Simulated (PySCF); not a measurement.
# TlCl⁺: the SCF solver's settings, part 2 of 2

PySCF 2.14.0; each run moves one setting of the base script, with the edits that it forces. The steps go on from the part before.

### 6 Smearing width 0.01 hartree

Variant 4 changes smearing width: none → 0.01 hartree; step after the SCF: stability → none.

Contents of input.py:

```python
from pyscf import gto, scf

mol = gto.M(
    atom='Tl 0 0 0; Cl 0 0 2.25',
    basis='lanl2dz',
    ecp={'Tl': 'lanl2dz', 'Cl': 'lanl2dz'},
    charge=1,
    spin=1,
    verbose=4,
)
mf = scf.UHF(mol)
mf = scf.addons.smearing_(mf, sigma=0.01, method='fermi')
mf.kernel()
mf.dip_moment()
print('orbital energies (hartree):', [e[max(0, n-3):n+3].round(4) for e, n in zip(mf.mo_energy, mol.nelec)])
```

On the command line:

```
OMP_NUM_THREADS=1 python input.py
```

The log of the run:

```text
PySCF version 2.14.0

[INPUT] verbose = 4
[INPUT] num. atoms = 2
[INPUT] num. electrons = 19
[INPUT] charge = 1
[INPUT] spin (= nelec alpha-beta = 2S) = 1
[INPUT] symmetry False subgroup None
[INPUT] Mole.unit = angstrom
[INPUT] Symbol           X                Y                Z      unit          X                Y                Z       unit  Magmom
[INPUT]  1 Tl     0.000000000000   0.000000000000   0.000000000000 AA    0.000000000000   0.000000000000   0.000000000000 Bohr   0.0
[INPUT]  2 Cl     0.000000000000   0.000000000000   2.250000000000 AA    0.000000000000   0.000000000000   4.251883780271 Bohr   0.0

nuclear repulsion = 21.40227830832
number of shells = 10
number of NR pGTOs = 39
number of NR cGTOs = 26
basis = lanl2dz
ecp = {'Tl': 'lanl2dz', 'Cl': 'lanl2dz'}

******** <class 'pyscf.scf.smearing.SmearingUHF'> ********
method = SmearingUHF
initial guess = minao
damping factor = 0
level_shift factor = 0
DIIS = <class 'pyscf.scf.diis.CDIIS'>
diis_start_cycle = 1
diis_space = 8
diis_damp = 0
SCF conv_tol = 1e-09
SCF conv_tol_grad = None
SCF max_cycles = 50
direct_scf = True
direct_scf_tol = 1e-13
number electrons alpha = 10  beta = 9
Set gradient conv threshold to 3.16228e-05
init E= -53.5752349403888
    sigma = 0.01  Optimized mu = 0.109698612706  entropy = 6.56786196864
    Total E(T) = -57.6082858722312  Free energy = -57.6739644919175  E0 = -57.6411251820744
cycle= 1 E= -57.6082858722312  delta_E= -4.03  |g|= 3.92  |ddm|= 4.64
    sigma = 0.01  Optimized mu = -1.02991901939  entropy = 2.42733017591
    Total E(T) = -62.6591729478955  Free energy = -62.6834462496546  E0 = -62.671309598775
cycle= 2 E= -62.6591729478955  delta_E= -5.05  |g|= 2.99  |ddm|= 3.14
    sigma = 0.01  Optimized mu = -0.770134689583  entropy = 1.38629495948
    Total E(T) = -64.3620376565756  Free energy = -64.3759006061704  E0 = -64.368969131373
cycle= 3 E= -64.3620376565756  delta_E= -1.7  |g|= 0.655  |ddm|= 1.39
    sigma = 0.01  Optimized mu = -0.489568120878  entropy = 1.39032172862
    Total E(T) = -64.4353890041532  Free energy = -64.4492922214394  E0 = -64.4423406127963
cycle= 4 E= -64.4353890041532  delta_E= -0.0734  |g|= 0.498  |ddm|= 0.531
    sigma = 0.01  Optimized mu = -0.460188917644  entropy = 1.38629436769
    Total E(T) = -64.4934896473743  Free energy = -64.5073525910512  E0 = -64.5004211192128
cycle= 5 E= -64.4934896473743  delta_E= -0.0581  |g|= 0.0401  |ddm|= 0.216
    sigma = 0.01  Optimized mu = -0.46813030019  entropy = 1.38629438542
    Total E(T) = -64.494425562759  Free energy = -64.5082885066132  E0 = -64.5013570346861
cycle= 6 E= -64.494425562759  delta_E= -0.000936  |g|= 0.0112  |ddm|= 0.0367
    sigma = 0.01  Optimized mu = -0.468853464067  entropy = 1.38629439526
    Total E(T) = -64.494455328809  Free energy = -64.5083182727616  E0 = -64.5013868007853
cycle= 7 E= -64.494455328809  delta_E= -2.98e-05  |g|= 0.00123  |ddm|= 0.00885
    sigma = 0.01  Optimized mu = -0.468683912728  entropy = 1.386294393
    Total E(T) = -64.4944558856217  Free energy = -64.5083188295517  E0 = -64.5013873575867
cycle= 8 E= -64.4944558856217  delta_E= -5.57e-07  |g|= 0.000222  |ddm|= 0.000991
    sigma = 0.01  Optimized mu = -0.468649735996  entropy = 1.38629439268
    Total E(T) = -64.4944559439776  Free energy = -64.5083188879044  E0 = -64.501387415941
cycle= 9 E= -64.4944559439776  delta_E= -5.84e-08  |g|= 4.79e-05  |ddm|= 0.000375
    sigma = 0.01  Optimized mu = -0.468647647599  entropy = 1.38629439261
    Total E(T) = -64.494455946661  Free energy = -64.5083188905871  E0 = -64.501387418624
cycle= 10 E= -64.494455946661  delta_E= -2.68e-09  |g|= 8.41e-06  |ddm|= 9e-05
    sigma = 0.01  Optimized mu = -0.468646475017  entropy = 1.3862943926
    Total E(T) = -64.4944559467334  Free energy = -64.5083188906594  E0 = -64.5013874186964
cycle= 11 E= -64.4944559467334  delta_E= -7.24e-11  |g|= 1.12e-06  |ddm|= 1.57e-05
    sigma = 0.01  Optimized mu = -0.468646587495  entropy = 1.3862943926
    Total E(T) = -64.4944559467343  Free energy = -64.5083188906603  E0 = -64.5013874186973
Extra cycle  E= -64.4944559467343  delta_E= -9.38e-13  |g|= 6.25e-07  |ddm|= 1.38e-06
converged SCF energy = -64.4944559467343  <S^2> = -3.5527137e-15  2S+1 = 1

WARN: System has nonzero charge 1; the dipole moment is origin-dependent.
Location of origin: [0. 0. 0.]

Dipole moment(X, Y, Z, Debye):  0.00000, -0.00000, -1.52298
orbital energies (hartree): [array([-0.6865, -0.6865, -0.4686, -0.174 , -0.174 , -0.0905]), array([-0.7585, -0.6865, -0.6865, -0.4686, -0.174 , -0.174 ])]
```

Wall time 0.57 s (1 thread of Arm Neoverse V2, shared host).

Result: E(SCF) = -64.494456 Eh, 11 cycles, ⟨S²⟩ = 0.000.

Smearing with one chemical potential does not keep the typed spin. The energy is that at the smeared occupations, without the entropy term. Smearing with one chemical potential need not keep the typed spin, and ⟨S²⟩ has no meaning at fractional occupations. Both spins end with the same levels: the smearing has lost the typed open shell.

### 7 Point-group symmetry on

Variant 5 changes point-group symmetry: off → on.

Contents of input.py:

```python
from pyscf import gto, scf

mol = gto.M(
    atom='Tl 0 0 0; Cl 0 0 2.25',
    basis='lanl2dz',
    ecp={'Tl': 'lanl2dz', 'Cl': 'lanl2dz'},
    charge=1,
    spin=1,
    symmetry=True,
    verbose=4,
)
mf = scf.UHF(mol)
mf.kernel()
mf.stability(internal=True, external=True)
mf.dip_moment()
print('orbital energies (hartree):', [e[max(0, n-3):n+3].round(4) for e, n in zip(mf.mo_energy, mol.nelec)])
```

On the command line:

```
OMP_NUM_THREADS=1 python input.py
```

The log of the run:

```text
[lines on the frontier levels of each cycle are left out]
PySCF version 2.14.0

[INPUT] verbose = 4
[INPUT] num. atoms = 2
[INPUT] num. electrons = 19
[INPUT] charge = 1
[INPUT] spin (= nelec alpha-beta = 2S) = 1
[INPUT] symmetry True subgroup None
[INPUT] Mole.unit = angstrom
[INPUT] Symbol           X                Y                Z      unit          X                Y                Z       unit  Magmom
[INPUT]  1 Tl     0.000000000000   0.000000000000   0.000000000000 AA    0.000000000000   0.000000000000   0.000000000000 Bohr   0.0
[INPUT]  2 Cl     0.000000000000   0.000000000000   2.250000000000 AA    0.000000000000   0.000000000000   4.251883780271 Bohr   0.0

nuclear repulsion = 21.40227830832
point group symmetry = Coov
symmetry origin: [0.         0.         0.73757168]
symmetry axis x: [1. 0. 0.]
symmetry axis y: [0. 1. 0.]
symmetry axis z: [0. 0. 1.]
num. orbitals of irrep A1 = 10
num. orbitals of irrep E1x = 6
num. orbitals of irrep E1y = 6
num. orbitals of irrep E2x = 2
num. orbitals of irrep E2y = 2
number of shells = 10
number of NR pGTOs = 39
number of NR cGTOs = 26
basis = lanl2dz
ecp = {'Tl': 'lanl2dz', 'Cl': 'lanl2dz'}

******** <class 'pyscf.scf.uhf_symm.SymAdaptedUHF'> ********
method = SymAdaptedUHF
initial guess = minao
damping factor = 0
level_shift factor = 0
DIIS = <class 'pyscf.scf.diis.CDIIS'>
diis_start_cycle = 1
diis_space = 8
diis_damp = 0
SCF conv_tol = 1e-09
SCF conv_tol_grad = None
SCF max_cycles = 50
direct_scf = True
direct_scf_tol = 1e-13
number electrons alpha = 10  beta = 9
Freeze 0 electrons in irreps []
    19 free electrons in irreps A1 E1x E1y E2x E2y
Set gradient conv threshold to 3.16228e-05
init E= -53.5752349403888

cycle= 1 E= -57.5904024658406  delta_E= -4.02  |g|= 3.32  |ddm|= 4.85

cycle= 2 E= -62.7424241808382  delta_E= -5.15  |g|= 1.98  |ddm|= 3.48
cycle= 3 E= -64.4299780924399  delta_E= -1.69  |g|= 0.461  |ddm|= 1.72
cycle= 4 E= -64.5515600192009  delta_E= -0.122  |g|= 0.173  |ddm|= 0.631
cycle= 5 E= -64.5757930493475  delta_E= -0.0242  |g|= 0.0383  |ddm|= 0.159
cycle= 6 E= -64.5794174170117  delta_E= -0.00362  |g|= 0.0183  |ddm|= 0.0869
cycle= 7 E= -64.5810343787705  delta_E= -0.00162  |g|= 0.00964  |ddm|= 0.0842
cycle= 8 E= -64.5814063873724  delta_E= -0.000372  |g|= 0.00364  |ddm|= 0.0435
cycle= 9 E= -64.5814740004859  delta_E= -6.76e-05  |g|= 0.000677  |ddm|= 0.024
cycle= 10 E= -64.5814761196156  delta_E= -2.12e-06  |g|= 0.000122  |ddm|= 0.00415
cycle= 11 E= -64.5814761763127  delta_E= -5.67e-08  |g|= 2.94e-05  |ddm|= 0.000716
cycle= 12 E= -64.5814761777692  delta_E= -1.46e-09  |g|= 7.57e-06  |ddm|= 9.47e-05
cycle= 13 E= -64.5814761779752  delta_E= -2.06e-10  |g|= 1.58e-06  |ddm|= 4.03e-05
Extra cycle  E= -64.5814761779784  delta_E= -3.24e-12  |g|= 7.36e-07  |ddm|= 1.85e-06
converged SCF energy = -64.5814761779784  <S^2> = 0.78272942  2S+1 = 2.0324659
uhf_internal: lowest eigs of H = [0.243463   0.58195691 0.598017  ]
<class 'pyscf.scf.uhf_symm.SymAdaptedUHF'> wavefunction is stable in the internal stability analysis
uhf_real2complex: lowest eigs of H = [0.19948298 0.32757433 0.33380237]
<class 'pyscf.scf.uhf_symm.SymAdaptedUHF'> wavefunction is stable in the real -> complex stability analysis
uhf_external: lowest eigs of H = [3.47866550e-07 1.63950719e-01 2.83572514e-01]
<class 'pyscf.scf.uhf_symm.SymAdaptedUHF'> wavefunction is stable in the UHF/UKS -> GHF/GKS stability analysis

WARN: System has nonzero charge 1; the dipole moment is origin-dependent.
Location of origin: [0. 0. 0.]

Dipole moment(X, Y, Z, Debye):  0.00000,  0.00000, -1.01750
orbital energies (hartree): [array([-0.7025, -0.7025, -0.6392, -0.1811, -0.1811, -0.1015]), array([-0.7146, -0.6842, -0.6842, -0.2934, -0.1614, -0.1614])]
```

Wall time 0.72 s (1 thread of Arm Neoverse V2, shared host).

This run: E(SCF) = -64.581476 Eh (no change), 13 cycles, ⟨S²⟩ = 0.783, internal stable; real -> complex stable; UHF/UKS -> GHF/GKS stable (within the imposed point group only).

With symmetry on, only rotations that keep the point group are tested. A lower solution that breaks the symmetry may exist.

### 8 All runs together

What follows sums up all 2 parts.

```csv
run,E(SCF) (hartree),from base (eV),cycles,"gap, α spin (eV)",after the SCF
base,-64.581476,0,13,12.47,stable
damping 0.8,-64.581476,0.0000,17,12.47,stable
initial guess 1e,-64.581476,0.0000,11,12.47,stable
smearing width 0.005 hartree,-64.494456,not comparable,11,n/a,n/a
smearing width 0.01 hartree,-64.494456,not comparable,11,n/a,n/a
point-group symmetry on,-64.581476,0.0000,13,12.47,stable (point group kept)
```

Wall time on 1 thread of Arm Neoverse V2, shared host, start-up included: base 0.75 s; damping 0.8 0.76 s; initial guess 1e 0.71 s; smearing width 0.005 hartree 0.57 s; smearing width 0.01 hartree 0.57 s; point-group symmetry on 0.72 s.

Distance from each run's final energy (log10 hartree) by cycle:

```csv
run,cycle 1,cycle 2,cycle 3,cycle 5,cycle 8,cycle 12
base,0.8,0.3,-0.8,-2.3,-4.2,-9.7
damping 0.8,0.8,-0.7,-1.1,-1.6,-3.0,-7.1
initial guess 1e,-0.2,-1.2,-2.4,-3.5,-6.2,done
smearing width 0.005 hartree,0.8,0.2,-0.9,-3.3,-6.9,done
smearing width 0.01 hartree,0.8,0.3,-0.9,-3.0,-7.2,done
point-group symmetry on,0.8,0.3,-0.8,-2.2,-4.2,-9.7
```

In words: The SCF energy stays the same, to the digits that matter, with damping 0.8 or initial guess 1e or point-group symmetry on. The base needs 13 cycles and the run with damping 0.8 needs 17.
